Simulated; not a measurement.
Debugging a single point from an input written key by key of CH3FOS2Si, SMILES OC1(F)S[SiH]1S (the DFT code, driven from Python).

`ch3fos2si.py`
```python
"""Run CH3FOS2Si from an input written out key by key."""

import dft as az


def main() -> None:
    deck = {
        "crystal": {
            "periodic": [False, False, False],
            "atoms": [
                {"symbol": "O", "position_ang": [1.8188, -0.0927, 0.7597]},
                {"symbol": "C", "position_ang": [0.7038, -0.8038, 0.1387]},
                {"symbol": "F", "position_ang": [0.667, -2.1389, 0.5064]},
                {"symbol": "S", "position_ang": [0.6469, -0.5263, -1.5368]},
                {"symbol": "Si", "position_ang": [-0.9311, -0.0236, -0.0484]},
                {"symbol": "S", "position_ang": [-1.0363, 2.1271, -0.0633]},
                {"symbol": "H", "position_ang": [2.5883, -0.124, 0.1906]},
                {"symbol": "H", "position_ang": [-2.1228, -0.6987, -0.4981]},
            ],
        },
        "basis": {"gaussian": {"orbitals": "def2-SVP"}},
        "correlation": {"method": "mp2"},
    }
    session = az.Session.from_dict(deck)
    summary = session.plan(threads=1).execute().report

    print(f"E = {summary['free_energy_ev']:.6f} eV = {summary['free_energy_ev'] / 27.211386246:.7f} Ha")
    print("converged:", summary["converged"], " doubts:", summary["published_state_doubts"] or "none")
    symbols = ["O", "C", "F", "S", "Si", "S", "H", "H"]
    parts = summary["correlation"]
    for name in ("random_phase", "coupled_cluster", "perturbative"):
        if name in parts:
            print(f"{name:16s} {parts[name]['energy']['hartree']:12.7f} Ha")
    if "second_order" in parts:
        pair = parts["second_order"]
        print(f"MP2 same spin {pair['same_spin']['hartree']:.7f} Ha, opposite spin {pair['opposite_spin']['hartree']:.7f} Ha")


if __name__ == "__main__":
    main()
```

Running `python ch3fos2si.py` prints:
```text
E = -35309.055537 eV = -1297.5838577 Ha
converged: True  doubts: none
MP2 same spin -0.2198220 Ha, opposite spin -0.6069356 Ha
```

The script ran to its end, but the result can't be trusted. Why?

The fault: an atom is missing. The change:

```diff
--- before
+++ after
@@ -18,2 +18,3 @@
                 {"symbol": "H", "position_ang": [-2.1228, -0.6987, -0.4981]},
+                {"symbol": "H", "position_ang": [-2.2462, 2.2347, 0.5342]},
             ],
@@ -28,3 +29,3 @@
     print("converged:", summary["converged"], " doubts:", summary["published_state_doubts"] or "none")
-    symbols = ["O", "C", "F", "S", "Si", "S", "H", "H"]
+    symbols = ["O", "C", "F", "S", "Si", "S", "H", "H", "H"]
     parts = summary["correlation"]
```

After the fix:

```console
$ python ch3fos2si.py
E = -35326.328704 eV = -1298.2186348 Ha
converged: True  doubts: none
MP2 same spin -0.2256334 Ha, opposite spin -0.6307292 Ha
```

Caveats:
- Total energies depend on the basis set; only differences at equal settings carry meaning.
- The geometry is a force-field or estimated start, not a minimum of this method, and the basis set is short of its limit.
- It ran for 2.7 s on 1 thread of Arm Neoverse V1, with other jobs on the host, peak memory 0.26 GiB.
